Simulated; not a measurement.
# SrMo: one candidate structure, part 3 of 4

Where does SrMo go from the start given, cinnabar type (P3_221, No. 154)?

DFT PBE, scalar-relativistic, plane waves, PAW. Earlier steps stand in the parts before.

## 4. Coarse relaxation

Input file input.yaml:

```yaml
crystal:
  lattice:
    - [5.3040229038, 0.0, 0.0]
    - [-2.6520114519, 4.5934185769, 0.0]
    - [0.0, 0.0, 6.3257252689]
  atoms:
    - { symbol: Sr, position: [0.6859209323, 0.0, 0.6666666667] }
    - { symbol: Sr, position: [0.0, 0.6859209323, 0.3333333333] }
    - { symbol: Sr, position: [0.3140790677, 0.3140790677, 0.0] }
    - { symbol: Mo, position: [0.5927571199, 0.0, 0.1666666667] }
    - { symbol: Mo, position: [0.0, 0.5927571199, 0.8333333333] }
    - { symbol: Mo, position: [0.4072428801, 0.4072428801, 0.5] }
basis:
  ecutwfc: 420
kpoints:
  mp_grid: { grid: [6, 6, 4] }
hamiltonian:
  xc: pbe
scf:
  occupations: { method: gaussian, width: 0.1 }
  lower_state_search: "off"
output:
  forces: true
  stress: true
  eigenvalues: true
relax:
  adjacent_minimum: "off"
  f_tol: 0.04
  max_steps: 70
  cell: { stress_tol: 0.4 }
```

Started as:

```sh
$ dft run input.yaml --threads 1 --pin off --max-ram 2560MiB --backend cpu --events-out ev --progress --plain --runs-dir out
```

What it wrote:

```text
Warning: RAYON_NUM_THREADS=1 ignored (pool sized by the plan → 1); use --threads N
Engine: dft, x86_64-unknown-linux-gnu
Pseudopotentials: kind: paw
Pseudopotential: Sr, paw, valence charge 10, recommended cutoff 420 eV (normal), Sr.paw
Pseudopotential: Mo, paw, valence charge 14, recommended cutoff 420 eV (normal), Mo.paw
Functional definition: PBE
  parameter kappa = 0.804
  parameter beta = 0.06672455060314922
  exchange = pbe_x(kappa = kappa, mu = beta*pi^2/3)
  correlation = pbe_c(beta = beta)
Crystal: 6 atoms, lattice volume = 154.117 Å³
Basis set: ecut = 420 eV, 3015 PW (Γ), exchange–correlation on 72×72×90 points (8 copies of the dense FFT grid, shifted against one another)
Bands: 44, of which v1, the nominal top of the filled ones, is band 36 counted from 1 (35 counted from 0)
Symmetry: 6 space group operations
Space group: P3221 (ITA 154), of the structure as read, at distance tolerance 5.4e-5 Å
k-points: 24 of 144 (time reversal used)
Non-local potential: Sr, projectors of the file, l = 0: 3, l = 1: 2, l = 2: 2
Non-local potential: Mo, projectors of the file, l = 0: 3, l = 1: 2, l = 2: 2, l = 3: 1
PAW form: soft (Blöchl's): semilocal exchange-correlation on the pseudo side does not see the compensation charge
PAW one-centre angular grid: Sr, 110 points (default); XC on 64 Gauss nodes
PAW one-centre angular grid: Mo, 590 points (default); XC on 64 Gauss nodes
Initial density: superposition of atomic densities (neutral atoms: chi_scale 0, normalization atom), corrected by the library's trained network
Initial wavefunctions: pseudopotential atomic-orbital guess
Functional: x = pbe(κ = 0.804, μ = 0.2195149727645171), c = pbe(β = 0.06672455060314922)
SCF iter   1: F=—  HF=-25490.539019 eV  |F-HF|=—  |Δ(HF+E_count)|=         —  Δρ=6.48e-3  dr2=8.05e-2  ethr=1.77e-3  ⟨swp⟩=7.8  Hψ=4683  notcnv=0
preconditioner: auto → Kerker (q_TF=auto, 2.403 Å⁻¹)  [metal: Δε(μ)=0.041 eV  Ē_g=8.572 eV  σ=0.100 eV  W_gap=0.23  n_scr=28 (ndim 8)  ℏωp=19.4 eV  f_vac=0.000  D(μ)=9.75/eV (n_scr^D=108)]
SCF iter   2: F=—  HF=-25490.533152 eV  |F-HF|=—  |Δ(HF+E_count)|=   5.87e-3  Δρ=3.00e-3  dr2=2.16e-2  ethr=1.12e-4  ⟨swp⟩=1.4  Hψ=1289  notcnv=0
SCF iter   3: F=—  HF=-25490.530536 eV  |F-HF|=—  |Δ(HF+E_count)|=   2.62e-3  Δρ=7.03e-4  dr2=1.59e-3  ethr=3.00e-5  ⟨swp⟩=2.0  Hψ=1285  notcnv=0
SCF iter   4: F=—  HF=-25490.530363 eV  |F-HF|=—  |Δ(HF+E_count)|=   1.72e-4  Δρ=1.94e-4  dr2=6.74e-5  ethr=2.21e-6  ⟨swp⟩=2.0  Hψ=1327  notcnv=0
SCF iter   5: F=—  HF=-25490.530353 eV  |F-HF|=—  |Δ(HF+E_count)|=   1.04e-5  Δρ=7.64e-5  dr2=7.78e-6  ethr=9.37e-8  ⟨swp⟩=2.2  Hψ=1552  notcnv=0
SCF iter   6: F=—  HF=-25490.530353 eV  |F-HF|=—  |Δ(HF+E_count)|=   3.59e-7  Δρ=1.69e-5  dr2=3.76e-7  ethr=1.08e-8  ⟨swp⟩=3.0  Hψ=2098  notcnv=0
SCF iter   7: F=-25490.530353 eV  HF=-25490.530353 eV  |F-HF|=6.00e-10  |Δ(HF+E_count)|=   5.87e-8  Δρ=5.10e-6  dr2=3.70e-8  ethr=1.39e-10  ⟨swp⟩=10.0  Hψ=4926  notcnv=0
SCF 1 converged in 7 iterations: F = -25490.530353 eV  dr2 = 3.70e-8
relax step   1: F+E_penalty+E_count = -25490.53035346 eV  Δ(F+E_penalty+E_count) = +0.000e0 eV  max|allowed force component| = 4.865e-2 eV/Å  Δτ_max = 0.0000 Å  P = -0.125 GPa  Ω = 154.117 Å³  (7 SCF iters, dr2 threshold 1.00e-7 eV, accepted)
Crystal: 6 atoms, lattice volume = 153.911 Å³
Basis set: ecut = 420 eV, 2991 PW (Γ), exchange–correlation on 72×72×90 points (8 copies of the dense FFT grid, shifted against one another)
Initial density: handed on by an earlier stage of this run
Initial wavefunctions: those handed on with the density
iter 1 solved again at ethr=7.10e-6 eV; its pass at ethr=3.10e-3 eV (dr2=5.11e-3 eV) is discarded
SCF iter   1: F=—  HF=-25490.534066 eV  |F-HF|=—  |Δ(HF+E_count)|=         —  Δρ=1.60e-3  dr2=5.99e-3  ethr=7.10e-6  ⟨swp⟩=3.0  Hψ=5130  notcnv=0
preconditioner: auto → Kerker (q_TF=auto, 2.404 Å⁻¹)  [metal: Δε(μ)=0.029 eV  Ē_g=8.585 eV  σ=0.100 eV  W_gap=0.16  n_scr=28 (ndim 8)  ℏωp=19.4 eV  f_vac=0.000  D(μ)=9.65/eV (n_scr^D=96)]
SCF iter   2: F=—  HF=-25490.532886 eV  |F-HF|=—  |Δ(HF+E_count)|=   1.18e-3  Δρ=7.87e-4  dr2=1.80e-3  ethr=7.10e-6  ⟨swp⟩=1.0  Hψ=1057  notcnv=0
SCF iter   3: F=—  HF=-25490.532370 eV  |F-HF|=—  |Δ(HF+E_count)|=   5.15e-4  Δρ=2.34e-4  dr2=2.30e-4  ethr=2.50e-6  ⟨swp⟩=2.4  Hψ=1576  notcnv=0
SCF iter   4: F=—  HF=-25490.532315 eV  |F-HF|=—  |Δ(HF+E_count)|=   5.55e-5  Δρ=7.87e-5  dr2=8.77e-6  ethr=3.19e-7  ⟨swp⟩=2.0  Hψ=1508  notcnv=0
SCF iter   5: F=—  HF=-25490.532300 eV  |F-HF|=—  |Δ(HF+E_count)|=   1.51e-5  Δρ=2.08e-5  dr2=5.12e-7  ethr=1.22e-8  ⟨swp⟩=2.1  Hψ=1525  notcnv=0
SCF iter   6: F=-25490.532300 eV  HF=-25490.532300 eV  |F-HF|=1.70e-9  |Δ(HF+E_count)|=   1.59e-7  Δρ=5.87e-6  dr2=6.21e-8  ethr=2.05e-10  ⟨swp⟩=7.0  Hψ=4612  notcnv=0
SCF 2 converged in 6 iterations: F = -25490.532300 eV  dr2 = 6.21e-8
relax step   2: F+E_penalty+E_count = -25490.53229997 eV  Δ(F+E_penalty+E_count) = -1.947e-3 eV  max|allowed force component| = 2.836e-2 eV/Å  Δτ_max = 0.0143 Å  P = +0.004 GPa  Ω = 153.911 Å³  energy of the carried Pulay correction = +1.612e-5 eV  (6 SCF iters, dr2 threshold 1.48e-7 eV, accepted)
Initial wavefunctions: pseudopotential atomic-orbital guess (no wavefunctions were taken with the density)
iter 1 solved again at ethr=2.01e-7 eV; its pass at ethr=3.10e-3 eV (dr2=1.44e-4 eV) is discarded
SCF iter   1: F=—  HF=-25490.532289 eV  |F-HF|=—  |Δ(HF+E_count)|=         —  Δρ=3.74e-5  dr2=1.02e-7  ethr=2.01e-7  ⟨swp⟩=3.6  Hψ=7822  notcnv=0
eigensolver tolerance schedule: the retry pair's looser diagonalisation over-reported the residual by 1408.82 of it (diagonalisation noise at 0.10 of the residual, at the tolerance the schedule requests for it); recorded, not acted on — ethr = c·dr2/N_el stays at c = 1.0e-1
preconditioner: auto → Kerker (q_TF=auto, 2.404 Å⁻¹)  [metal: Δε(μ)=0.032 eV  Ē_g=8.586 eV  σ=0.100 eV  W_gap=0.18  n_scr=28 (ndim 8)  ℏωp=19.4 eV  f_vac=0.000  D(μ)=9.69/eV (n_scr^D=96)]
SCF iter   2: F=—  HF=-25490.532284 eV  |F-HF|=—  |Δ(HF+E_count)|=   4.68e-6  Δρ=1.91e-5  dr2=4.18e-8  ethr=1.42e-10  ⟨swp⟩=3.1  Hψ=2535  notcnv=0
SCF iter   3: F=—  HF=-25490.532287 eV  |F-HF|=—  |Δ(HF+E_count)|=   3.21e-6  Δρ=1.57e-6  dr2=4.17e-9  ethr=5.80e-11  ⟨swp⟩=2.4  Hψ=1551  notcnv=0
iter 4 did not close the SCF: its close was put off for the readings that it lacked (scf_convergence_deferred on its scf_iter line)
SCF iter   4: F=-25490.532287 eV  HF=-25490.532287 eV  |F-HF|=2.64e-9  |Δ(HF+E_count)|=   5.76e-9  Δρ=7.01e-7  dr2=5.64e-10  ethr=5.79e-12  ⟨swp⟩=2.0  Hψ=1559  notcnv=0
iter 5 did not close the SCF: its close was put off for the readings that it lacked (scf_convergence_deferred on its scf_iter line)
SCF iter   5: F=-25490.532287 eV  HF=-25490.532287 eV  |F-HF|=7.28e-12  |Δ(HF+E_count)|=   2.77e-9  Δρ=1.25e-7  dr2=1.95e-11  ethr=1.00e-12  ⟨swp⟩=2.4  Hψ=1477  notcnv=0
SCF iter   6: F=-25490.532287 eV  HF=-25490.532287 eV  |F-HF|=0.00e0  |Δ(HF+E_count)|=    0.00e0  Δρ=5.36e-8  dr2=3.82e-12  ethr=1.00e-12  ⟨swp⟩=2.9  Hψ=2800  notcnv=0
SCF 3 converged in 6 iterations: F = -25490.532287 eV  dr2 = 3.82e-12
relax step   3: F+E_penalty+E_count = -25490.53228733 eV  Δ(F+E_penalty+E_count) = +1.264e-5 eV  max|allowed force component| = 2.847e-2 eV/Å  Δτ_max = 0.0000 Å  P = +0.004 GPa  Ω = 153.911 Å³  stress off target by 1.09e-2 GPa  SCF on the basis re-selected at this cell (its energy is not comparable with the rows above)  (6 SCF iters)
basis re-selected at this cell: Δ(F+E_penalty+E_count) = +1.264e-5 eV, ΔP = -0.000 GPa vs the last step (what re-selecting the basis moved, of the pressure what is left beyond the Pulay correction that the steps carried, after the strain that the cell walked since its last selection, with what the two solves' SCF thresholds leave and, on support functions, any second-order correction that the steps lacked; it is no measure of the basis error at this ecutwfc). This SCF's stress stands 1.09e-2 GPa from its target on what of the cell is left free (relax.cell.stress_tol is 4.00e-1 GPa) and its largest allowed force component is 2.85e-2 eV/Å (relax.f_tol is 4.00e-2 eV/Å): within both
SCF converged after 6 iterations
Free energy (F): -25490.532287 eV
Harris-Foulkes:  -25490.532287 eV  (|F-HF|=0.00e0)
Internal energy: -25490.483828 eV  (E = F + TS)
E sigma→0 (E₀):  -25490.508058 eV
Entropy (-TS):   -0.048459 eV (-8.077 meV/atom)
Fermi energy:    11.358999 eV
--- Per-component energies (eV) ---
  E_band       = -688.926520
  E_kinetic    = 2059.580274
  E_local      = -5360.968623  (includes V_loc(G=0)·N_el)
  E_nonlocal   = 1047.552199
  E_hartree    = 1642.918510
  E_xc         = -1063.426828
  E_vxc        = -1163.897857  (∫ρ·V_xc dr)
  E_paw        = -17690.718075  (= ΣΔE_a)
  E_vpaw       = -557.029650  (= ΣTr[D̂ρ^β])
  E_aug_tail   = 0.000126  (compensation charges beyond the density's cutoff)
  E_ewald      = -6125.421411
  E_smearing   = -0.048459  (= −TS)
  E_closure    = 0.000000  (closes the sum)
  Σ components = -25490.532287   (vs F -25490.532287, Δ=0.00e0)
--- Forces (eV/Å), atoms counted from 1 ---
  atom   1  Sr     0.02847046     0.00000000     0.00000000
  atom   2  Sr    -0.01423523     0.02465615    -0.00000000
  atom   3  Sr    -0.01423523    -0.02465615    -0.00000000
  atom   4  Mo     0.00709438     0.00000000     0.00000000
  atom   5  Mo    -0.00354719     0.00614392     0.00000000
  atom   6  Mo    -0.00354719    -0.00614392    -0.00000000
  max |Σ_I F_I| component: 1.62e-17 eV/Å
--- Stress (GPa, compression-positive) ---
        0.010862       0.000000       0.000000
        0.000000       0.010862       0.000000
        0.000000       0.000000      -0.010656
  P = ⅓ Tr σ = 0.0037 GPa (0.037 kbar)
--- Band table (eV; the first three rows and the last of 24) ---
  k-point 0: bands = ["-49.0302", "-49.0225", "-49.0225", "-23.2026", "-23.2026", "-23.1716", "-23.1552", "-23.1254", "-23.1254", "-23.0891", "-23.0891", "-23.0873", "-22.7403", "-22.6688", "-22.6688", "-5.1300", "-5.1300", "-5.0547", "-5.0175", "-4.9405", "-4.9405", "-4.7340", "-4.7171", "-4.7171", "7.1392", "9.4510", "9.4510", "10.3327", "10.3327", "10.6010", "10.6570", "10.8371", "10.8371", "11.1158", "11.1158", "11.3757", "11.3757", "11.5910", "11.6876", "11.8713", "11.8713", "11.9922", "13.6127", "14.0732"]
  k-point 1: bands = ["-49.0295", "-49.0251", "-49.0207", "-23.2245", "-23.1941", "-23.1770", "-23.1442", "-23.1359", "-23.1157", "-23.1046", "-23.0939", "-23.0836", "-22.7145", "-22.6738", "-22.6614", "-5.1520", "-5.1304", "-5.1114", "-4.9373", "-4.9243", "-4.9130", "-4.7755", "-4.7564", "-4.7221", "7.5014", "9.4945", "9.6613", "9.7199", "10.3302", "10.4212", "10.7611", "10.7856", "10.8489", "11.0337", "11.2647", "11.3375", "11.6099", "11.7393", "11.9226", "11.9934", "12.0399", "12.1506", "13.0317", "13.1577"]
  k-point 2: bands = ["-49.0276", "-49.0276", "-49.0200", "-23.2223", "-23.2223", "-23.1666", "-23.1397", "-23.1276", "-23.1276", "-23.1033", "-23.1033", "-23.0848", "-22.6749", "-22.6749", "-22.6732", "-5.1499", "-5.1499", "-5.1433", "-4.8970", "-4.8571", "-4.8571", "-4.8349", "-4.8349", "-4.7387", "8.4417", "8.4417", "10.0028", "10.0028", "10.0222", "10.1392", "10.7120", "11.0129", "11.0129", "11.0517", "11.0517", "11.2372", "11.8276", "11.9437", "11.9437", "12.3320", "12.3320", "12.3786", "12.6120", "12.6120"]
  k-point 23: bands = ["-49.0275", "-49.0239", "-49.0239", "-23.2452", "-23.2317", "-23.2317", "-23.1326", "-23.1326", "-23.1188", "-23.0909", "-23.0909", "-23.0852", "-22.6565", "-22.6565", "-22.6437", "-5.2933", "-5.1775", "-5.1775", "-4.8887", "-4.8887", "-4.8174", "-4.7585", "-4.7585", "-4.7292", "9.6856", "9.7816", "9.7816", "10.0746", "10.2569", "10.2569", "10.5214", "10.5214", "10.7255", "10.9702", "10.9702", "11.1643", "11.4775", "11.4775", "11.6888", "11.7675", "12.6756", "12.6756", "12.9191", "12.9191"]
--- Relaxed structure (2 steps of the walk, 2 accepted, 1 SCFs on fresh bases) ---
  F+E_penalty+E_count = -25490.53228733 eV   max|allowed force component| = 2.847e-2 eV/Å   (the final SCF, on the basis selected at the relaxed cell)
  cell:  # Å, volume = 153.9112 Å³
    - [5.311694872444317, 0.0, 0.0]
    - [-2.6558474362221585, 4.6000626966883225, 0.0]
    - [0.0, 0.0, 6.2990241113229555]
  atoms:
    - { symbol: Sr, position: [0.6832191892277836, 6.294235425920259e-20, 0.6666666666666666] }
    - { symbol: Sr, position: [0.0, 0.6832191892277836, 0.3333333333333333] }
    - { symbol: Sr, position: [0.3167808107722164, 0.3167808107722164, 1.3531552949041554e-35] }
    - { symbol: Mo, position: [0.5900958022019278, 6.294235425920259e-20, 0.16666666666666666] }
    - { symbol: Mo, position: [0.0, 0.5900958022019278, 0.8333333333333334] }
    - { symbol: Mo, position: [0.4099041977980723, 0.40990419779807225, 0.5] }
```

Run time: 63 s. Hardware: 1 thread of AMD EPYC 7R43 (Zen 3), shared host; peak memory 0.48 GiB.

The steps of the relaxation:

```csv
step,energy from step 1 (eV/cell),largest force component (eV/Å),pressure (GPa),volume (Å³)
1,0.0000,0.0486,-0.13,154.12
2,-0.0019,0.0284,0.00,153.91
3,-0.0019,0.0285,0.00,153.91
```

Step 1 is the start. Step 3 repeats the geometry before it on a plane-wave basis chosen anew for that cell, so its energy need not be comparable with the rows above.

|  | before | after | change |
| --- | --- | --- | --- |
| a (Å) | 5.304 | 5.312 | +0.1 % |
| b (Å) | 5.304 | 5.312 | +0.1 % |
| c (Å) | 6.326 | 6.299 | -0.4 % |
| volume (Å³/atom) | 25.69 | 25.65 | -0.1 % |
| shortest distance (Å) | 2.921 | 2.913 | -0.3 % |
| space group (0.01 Å) | P3_221 | P3_221 | same |

Forces and stress were held to the start's 6 operations: a distortion of lower symmetry was not tested.

[end of part 3 of 4]
